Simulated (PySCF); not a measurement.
# C₄H₈FNSi₂: a tour of settings

Aim: see how C₄H₈FNSi₂ (`C[C@@H]1[SiH2][C@H](F)[Si@@H]1C#N`) answers to the choice of functional, basis, grid and SCF options, and what happens with inputs that are wrong on purpose.

Programs: PySCF 2.14.0, with density-fitted response routines of our own. Each step states its level of theory. These are calculated values for one molecule, in the gas phase or a continuum, unless marked as measured. Atoms are numbered from 0 throughout.

## 1. Starting geometry

16 atoms, charge 0, multiplicity 1; geometry from: GFN2-xTB.

Bonds of the start (Å): C0–C1 1.53, C1–Si2 1.93, Si2–C3 1.94, C3–F4 1.39, C3–Si5 1.94, Si5–C6 1.86, C6–N7 1.15, Si5–C1 1.93, C0–H8 1.09, C0–H9 1.09, C0–H10 1.09, C1–H11 1.09, Si2–H12 1.46, Si2–H13 1.46, C3–H14 1.09, Si5–H15 1.46.

## 2. Ultraviolet spectrum: wB97X-D/def2-SVPD

What the job is given:

```
{"job": {"kind": "uv", "xc": "wB97X-D", "basis": "def2-SVPD", "nstates": 6, "ntriplets": 5, "tda": false, "scf": {"conv": 1e-08}}, "charge": 0, "multiplicity": 1}
C      1.823136    -0.753982    -0.474984
C      0.847273     0.398365    -0.260229
Si     0.159301     0.677782     1.526517
C     -1.554711     0.972649     0.659874
F     -2.661023     0.368097     1.242650
Si    -0.918744     0.234116    -1.013362
C     -1.363556    -1.571357    -1.142608
N     -1.605033    -2.687652    -1.226212
H      2.745383    -0.585563     0.078507
H      2.076209    -0.859799    -1.528986
H      1.392208    -1.694050    -0.137680
H      1.323246     1.311657    -0.628351
H      0.147675    -0.533761     2.337523
H      0.690249     1.827428     2.258214
H     -1.821218     2.030595     0.572892
H     -1.287994     0.874418    -2.275175
```

Method: TDDFT wB97X-D/def2-SVPD, vertical, gas phase, core orbitals frozen in the response.

Run with:

```
OMP_NUM_THREADS=1 python probes_run.py task.json out
```

The driver reads the jobs from task.json and runs them one after another.

The program printed:

```text
final grid: 134256 points
cycle   1  E = -890.1816401751  dE =  8.267e-01  |g| = 6.323e-01  |ddm| = 5.227e+00
cycle   2  E = -890.1268009130  dE =  5.484e-02  |g| = 8.798e-01  |ddm| = 1.570e+00
cycle   3  E = -890.2774932014  dE = -1.507e-01  |g| = 9.615e-02  |ddm| = 8.586e-01
cycle   4  E = -890.2790018576  dE = -1.509e-03  |g| = 6.286e-02  |ddm| = 1.686e-01
cycle   5  E = -890.2798105825  dE = -8.087e-04  |g| = 1.117e-02  |ddm| = 7.596e-02
cycle   6  E = -890.2798383705  dE = -2.779e-05  |g| = 3.678e-03  |ddm| = 2.385e-02
cycle   7  E = -890.2798419417  dE = -3.571e-06  |g| = 8.857e-04  |ddm| = 7.275e-03
cycle   8  E = -890.2798422428  dE = -3.011e-07  |g| = 3.040e-04  |ddm| = 2.349e-03
cycle   9  E = -890.2798422784  dE = -3.561e-08  |g| = 7.249e-05  |ddm| = 8.079e-04
cycle  10  E = -890.2798422809  dE = -2.505e-09  |g| = 2.839e-05  |ddm| = 2.008e-04
converged SCF energy = -890.2798422809

Static polarisability (au): isotropic 99.237, principal 89.767 95.359 112.584

Singlet excitations
state   eV       nm        f      main configurations
  1   6.0079    206.4   0.02580   H->L 0.59, H-1->L 0.18, H->L+1 0.10
  2   6.3082    196.5   0.02059   H-1->L 0.63, H->L+1 0.22
  3   6.5210    190.1   0.10242   H->L+1 0.44, H->L 0.30, H-1->L 0.13
  4   6.6291    187.0   0.01608   H-2->L 0.80, H-2->L+1 0.10
  5   6.8674    180.5   0.00957   H-1->L+1 0.74, H-1->L+2 0.12
  6   6.9363    178.7   0.00066   H-2->L+1 0.47, H->L+2 0.22, H-2->L 0.08

Triplet excitations (Tamm-Dancoff, eV): 5.5385 5.8834 6.0415 6.1377 6.2023
```

It took 2.5 min on 1 thread, shared host.

The orbitals next to the gap, with their largest atomic shares:

```
orbital      eV                        atoms
 HOMO−3  -11.94  Si2 21 %, H12 15 %, C1 12 %
 HOMO−2  -10.45    C1 20 %, C3 20 %, F4 17 %
 HOMO−1  -10.25  C1 31 %, Si2 16 %, Si5 12 %
   HOMO   -9.98   C3 30 %, F4 22 %, Si2 14 %
   LUMO    0.51   Si5 21 %, C6 15 %, N7 13 %
 LUMO+1    1.05   Si5 19 %, N7 17 %, C6 16 %
 LUMO+2    1.59   Si5 26 %, Si2 12 %, C3 9 %
```

With each of the 6 states as a Gaussian band of 0.4 eV half-width at 1/e, the curve within the window shown has maxima at 190 nm (ε 5,800) L/(mol cm). Beyond the last state computed it falls off for lack of states. The curve at chosen wavelengths:

| nm | ε (L/mol/cm) |
| --- | --- |
| 171 | 419 |
| 173 | 722 |
| 176 | 1439 |
| 178 | 2099 |
| 180 | 2874 |
| 182 | 3700 |
| 185 | 4837 |
| 187 | 5396 |
| 189 | 5718 |
| 192 | 5721 |
| 194 | 5442 |
| 196 | 5004 |
| 198 | 4474 |
| 201 | 3632 |
| 203 | 3098 |
| 205 | 2611 |
| 207 | 2179 |
| 210 | 1631 |
| 212 | 1325 |
| 214 | 1063 |
| 217 | 741 |
| 219 | 571 |
| 221 | 431 |
| 223 | 319 |
| 226 | 196 |
| 228 | 139 |

Leading natural transition orbitals of singlet state 3: the hole lies on C3 23 %; C1 17 %; F4 13 %; the particle on Si5 16 %; C6 13 %; N7 12 %.

Leading natural transition orbitals of singlet state 1: the hole lies on C3 35 %; F4 19 %; Si2, Si5 about 11 % each; the particle on Si5 16 %; C3 12 %; C6 9 %.

Further results of this job:

```
           property  computed
  dipole moment (D)      5.09
polarisability (Å³)     14.71
 HOMO–LUMO gap (eV)     10.49
      −ε(HOMO) (eV)      9.98
```

Orbitals, density, ELF and potential are computed afterwards from the orbital file.

Frontier orbitals at wB97X-D/def2-SVPD, with the share of their density that lies nearest to each atom:

```
orbital  energy (eV)                                     lies on
   HOMO        -9.98  C3 32 %; F4 20 %; Si2, Si5 about 12 % each
   LUMO         0.51                  Si5 16 %; C6 14 %; N7 13 %
```

ELF in a plane through or near 4 of the atoms.

Values, 10 rows by 14 columns:
```
0.00 0.00 0.00 0.00 0.00 0.00 0.00 0.00 0.00 0.00 0.00 0.00 0.00 0.00
0.00 0.00 0.00 0.00 0.00 0.00 0.00 0.02 0.09 0.02 0.00 0.00 0.00 0.00
0.00 0.00 0.00 0.00 0.00 0.00 0.11 0.97 1.00 1.00 0.09 0.00 0.00 0.00
0.00 0.00 0.16 0.97 0.88 0.02 0.35 0.39 0.63 0.53 0.04 0.00 0.00 0.00
0.00 0.00 0.13 0.89 0.89 0.64 0.80 0.78 0.48 0.91 0.47 0.03 0.00 0.00
0.00 0.00 0.14 0.75 0.66 0.50 0.57 0.51 0.78 0.45 0.45 0.27 0.03 0.00
0.00 0.00 0.01 0.14 0.06 0.01 0.49 0.85 0.39 0.21 0.06 0.17 0.01 0.00
0.00 0.00 0.00 0.00 0.00 0.25 0.68 0.67 0.59 0.05 0.00 0.00 0.00 0.00
0.00 0.00 0.00 0.00 0.00 0.06 0.26 0.28 0.11 0.00 0.00 0.00 0.00 0.00
0.00 0.00 0.00 0.00 0.00 0.00 0.00 0.00 0.00 0.00 0.00 0.00 0.00 0.00
```
The map spans 10.8 Å across and 11.3 Å up, centred on the molecule. Atoms in the plane (x, y in Å): C0 (-2.0, 0.3), C3 (1.9, 0.1), H8 (-2.5, 1.2), H13 (1.0, 2.8).

On the surface of density 0.002 e/bohr³ the electrostatic potential runs from -1.68 V near N7 to 1.75 V near H14.

## 3. TDDFT and polarisability: SCAN/ANO-RCC-VDZP

Same as in step 2 but for these lines:

```diff
@@ -1,2 +1,2 @@
-{"job": {"kind": "uv", "xc": "wB97X-D", "basis": "def2-SVPD", "nstates": 6, "ntriplets": 5, "tda": false, "scf": {"conv": 1e-08}}, "charge": 0, "multiplicity": 1}
+{"job": {"kind": "uv", "xc": "SCAN", "basis": "ANO-RCC-VDZP", "nstates": 12, "ntriplets": 0, "tda": true, "scf": {"guess": "1e", "max_cycle": 76}}, "charge": 0, "multiplicity": 1}
 C      1.823136    -0.753982    -0.474984
```

Method: SCAN/ANO-RCC-VDZP.

The program printed:

```text
NotImplementedError: meta-GGA kernel
```

Wall time 6 min (1 thread, shared host).

**What went wrong.** This response code has no terms for the kinetic-energy density, so it refuses meta-GGA functionals here. Cure: take a GGA or a hybrid, or another code.

## 4. Spin-spin couplings: BLYP/def2-SVP

What the job is given:

```
{"job": {"kind": "j", "xc": "BLYP", "basis": "def2-SVP", "scf": {"conv": 0.001, "max_cycle": 58}}, "charge": 0, "multiplicity": 1}
C      1.768442    -0.731363    -0.460734
C      0.821855     0.386414    -0.252422
Si     0.154522     0.657449     1.480721
C     -1.508070     0.943470     0.640078
F     -2.581192     0.357054     1.205370
Si    -0.891182     0.227093    -0.982961
C     -1.322649    -1.524216    -1.108330
N     -1.556882    -2.607022    -1.189426
H      2.663022    -0.567996     0.076152
H      2.013923    -0.834005    -1.483116
H      1.350442    -1.643228    -0.133550
H      1.283549     1.272307    -0.609500
H      0.143245    -0.517748     2.267397
H      0.669542     1.772605     2.190468
H     -1.766581     1.969677     0.555705
H     -1.249354     0.848185    -2.206920
```

Method: BLYP/def2-SVP indirect spin-spin coupling, non-relativistic, gas phase.

The program printed:

```text
final grid: 134256 points
cycle   1  E = -890.0429204872  dE =  1.081e+00  |g| = 8.180e-01  |ddm| = 4.435e+00
cycle   2  E = -889.6263691272  dE =  4.166e-01  |g| = 1.542e+00  |ddm| = 2.716e+00
cycle   3  E = -890.1740131367  dE = -5.476e-01  |g| = 3.824e-01  |ddm| = 1.937e+00
cycle   4  E = -890.2031027765  dE = -2.909e-02  |g| = 1.441e-01  |ddm| = 3.321e-01
cycle   5  E = -890.2077215374  dE = -4.619e-03  |g| = 3.372e-02  |ddm| = 1.521e-01
cycle   6  E = -890.2079919163  dE = -2.704e-04  |g| = 1.043e-02  |ddm| = 4.312e-02
converged SCF energy = -890.2079919163

Indirect spin-spin couplings (Hz)
  i      j    bonds     total        FC       PSO       DSO        SD
  0 C    1 C    1     76.983    76.811    -0.088     0.260         -
  0 C    2 Si   2      2.332     2.174     0.145    -0.008     0.022
  0 C    3 C    3     12.243    12.286    -0.002    -0.041         -
  0 C    4 F    4      5.308     5.857    -0.312    -0.214    -0.024
  0 C    5 Si   2      3.311     3.089     0.196    -0.014     0.040
  0 C    6 C    3      4.232     4.218    -0.047     0.060         -
  0 C    8 H    1    170.118   168.398     0.880     0.840         -
  0 C    9 H    1    169.245   167.537     0.859     0.849         -
  0 C   10 H    1    170.642   168.980     0.756     0.905         -
  0 C   11 H    2     -7.409    -7.627     0.264    -0.046         -
  0 C   12 H    3      5.095     5.006     0.007     0.083         -
  0 C   13 H    3      0.718     0.881     0.084    -0.248         -
  0 C   14 H    4     -1.162    -1.012     0.182    -0.332         -
  0 C   15 H    3      0.110     0.271     0.086    -0.246         -
  1 C    2 Si   1    -45.561   -44.693     0.495    -0.140    -1.223
  1 C    3 C    2     24.581    24.432     0.047     0.101         -
  1 C    4 F    3     36.474    39.061    -2.704    -0.226     0.342
  1 C    5 Si   1    -51.071   -50.775     0.942    -0.153    -1.085
  1 C    6 C    2      1.805     1.802    -0.046     0.049         -
  1 C    7 N    3     -1.159    -1.140    -0.015     0.020    -0.023
  1 C    8 H    2     -4.253    -4.480     0.261    -0.034         -
  1 C    9 H    2     -4.594    -4.813     0.250    -0.031         -
  1 C   10 H    2     -3.958    -4.171     0.178     0.035         -
  1 C   11 H    1    163.625   160.981     1.319     1.325         -
  1 C   12 H    2      1.876     1.942     0.067    -0.132         -
  1 C   13 H    2      5.079     5.236     0.035    -0.191         -
  1 C   14 H    3     -0.376    -0.412     0.106    -0.071         -
  1 C   15 H    2      5.745     5.960     0.044    -0.259         -
  2 Si   3 C    1    -54.322   -52.742    -0.061    -0.156    -1.363
  2 Si   4 F    2    -37.955   -38.880     3.171     0.018    -2.263
  2 Si   5 Si   2      3.406     3.346    -0.135     0.020     0.175
  2 Si   6 C    3      0.730     0.706     0.019    -0.008     0.012
  2 Si   8 H    3     -3.008    -3.067     0.074    -0.026     0.011
  2 Si   9 H    3    -12.840   -12.803    -0.227     0.268    -0.078
  2 Si  10 H    3     -2.055    -2.020    -0.001    -0.069     0.034
  2 Si  11 H    2      5.087     5.284    -0.061     0.020    -0.156
  2 Si  12 H    1   -195.101  -195.426     1.049    -0.382    -0.342
  2 Si  13 H    1   -185.590  -185.995     1.050    -0.344    -0.300
  2 Si  14 H    2      2.694     2.936    -0.143     0.040    -0.139
  2 Si  15 H    3    -10.173   -10.551     0.017     0.332     0.029
  3 C    4 F    1   -365.957  -420.950    36.183     1.047    17.763
  3 C    5 Si   1    -59.011   -57.752     0.092    -0.170    -1.182
  3 C    6 C    2      0.433     0.431    -0.048     0.049         -
  3 C    7 N    3     -1.129    -1.087    -0.034     0.021    -0.029
  3 C    9 H    4      0.277     0.385     0.151    -0.260         -
  3 C   10 H    4      0.290     0.365    -0.005    -0.069         -
  3 C   11 H    3     -1.385    -1.509     0.108     0.016         -
  3 C   12 H    2     -0.542    -0.450    -0.015    -0.077         -
  3 C   13 H    2      4.821     4.903     0.036    -0.119         -
  3 C   14 H    1    178.965   177.853    -0.355     1.467         -
  3 C   15 H    2      6.117     6.246     0.047    -0.176         -
  4 F    5 Si   2    -33.852   -38.131     6.295    -0.005    -2.012
  4 F    6 C    3      5.794     5.900    -0.352     0.205     0.042
  4 F    8 H    5      1.468     1.698     0.794    -1.003    -0.021
  4 F    9 H    5      1.178     1.419     0.817    -1.040    -0.018
  4 F   11 H    4     -4.984    -3.662     0.075    -1.419     0.023
  4 F   12 H    3     14.970    13.897     0.952     0.255    -0.134
  4 F   13 H    3      4.998     5.472     0.601    -1.115     0.040
  4 F   14 H    2     66.330    51.593    16.882    -0.557    -1.589
  4 F   15 H    3      2.692     3.103     0.652    -1.075     0.012
  5 Si   6 C    1    -82.958   -84.150     1.975    -0.168    -0.615
  5 Si   7 N    2     -1.819    -2.313     0.288    -0.034     0.240
  5 Si   8 H    3    -14.364   -14.323    -0.223     0.257    -0.074
  5 Si   9 H    3     -3.377    -3.466     0.102    -0.042     0.028
  5 Si  10 H    3     -2.325    -2.317     0.019    -0.078     0.052
  5 Si  11 H    2      4.701     4.921    -0.005    -0.021    -0.193
  5 Si  12 H    3      0.713     0.453     0.072     0.127     0.061
  5 Si  13 H    3    -11.305   -11.673     0.049     0.286     0.032
  5 Si  14 H    2      1.861     2.155    -0.146    -0.006    -0.142
  5 Si  15 H    1   -203.030  -203.309     1.033    -0.424    -0.330
  6 C    7 N    1    -53.306   -52.237     2.955    -0.002    -4.022
  6 C   10 H    4      0.181    -0.045    -0.270     0.496         -
  6 C   11 H    3      4.637     4.792     0.129    -0.283         -
  6 C   12 H    4      0.551     0.475    -0.073     0.148         -
  6 C   13 H    4     -0.264    -0.043     0.087    -0.308         -
  6 C   14 H    3      3.966     4.128     0.128    -0.290         -
  6 C   15 H    2     11.072    11.211    -0.130    -0.009         -
  7 N   11 H    4     -0.183    -0.234    -0.119     0.152     0.018
  7 N   15 H    3     -1.766    -1.728    -0.185     0.152    -0.004
  8 H    9 H    2    -10.589   -10.270     2.292    -2.611         -
  8 H   10 H    2    -10.361   -10.123     2.214    -2.451         -
  8 H   11 H    3      3.586     3.345     0.358    -0.117         -
  8 H   13 H    4     -0.175     0.022    -0.009    -0.188         -
  8 H   14 H    5     -0.559    -0.045     0.707    -1.221         -
  9 H   10 H    2    -10.640   -10.429     2.165    -2.376         -
  9 H   11 H    3      3.549     3.288     0.314    -0.053         -
  9 H   12 H    4     -0.474    -0.107     0.834    -1.201         -
  9 H   14 H    5     -0.500     0.013     0.707    -1.221         -
 10 H   11 H    3     10.025    10.705     2.053    -2.733         -
 10 H   12 H    4      0.822     0.095    -0.705     1.432         -
 10 H   13 H    4     -0.894    -0.052     0.488    -1.330         -
 10 H   14 H    5     -0.173     0.460     0.734    -1.367         -
 10 H   15 H    4     -0.888    -0.063     0.483    -1.309         -
 11 H   12 H    3      2.790     4.138     0.906    -2.254         -
 11 H   13 H    3      4.140     4.016    -0.105     0.229         -
 11 H   14 H    4      2.561     2.428     0.055     0.078         -
 11 H   15 H    3      2.884     2.947    -0.020    -0.042         -
 12 H   13 H    2      7.482     9.314     0.461    -2.293         -
 12 H   14 H    3      2.079     3.364     0.907    -2.192         -
 12 H   15 H    4     -1.248     0.030     0.591    -1.869         -
 13 H   14 H    3      3.930     3.758    -0.060     0.232         -
 13 H   15 H    4      2.891     3.779     0.438    -1.326         -
 14 H   15 H    3      2.607     2.569     0.000     0.038         -
```

Run time: 70 s. Hardware: 1 thread, shared host.

It converged, yet the result is unsound: all coordinates were scaled by 0.97; the SCF threshold of 0.001 Eh is far too loose.

[end of part 1 of 2]
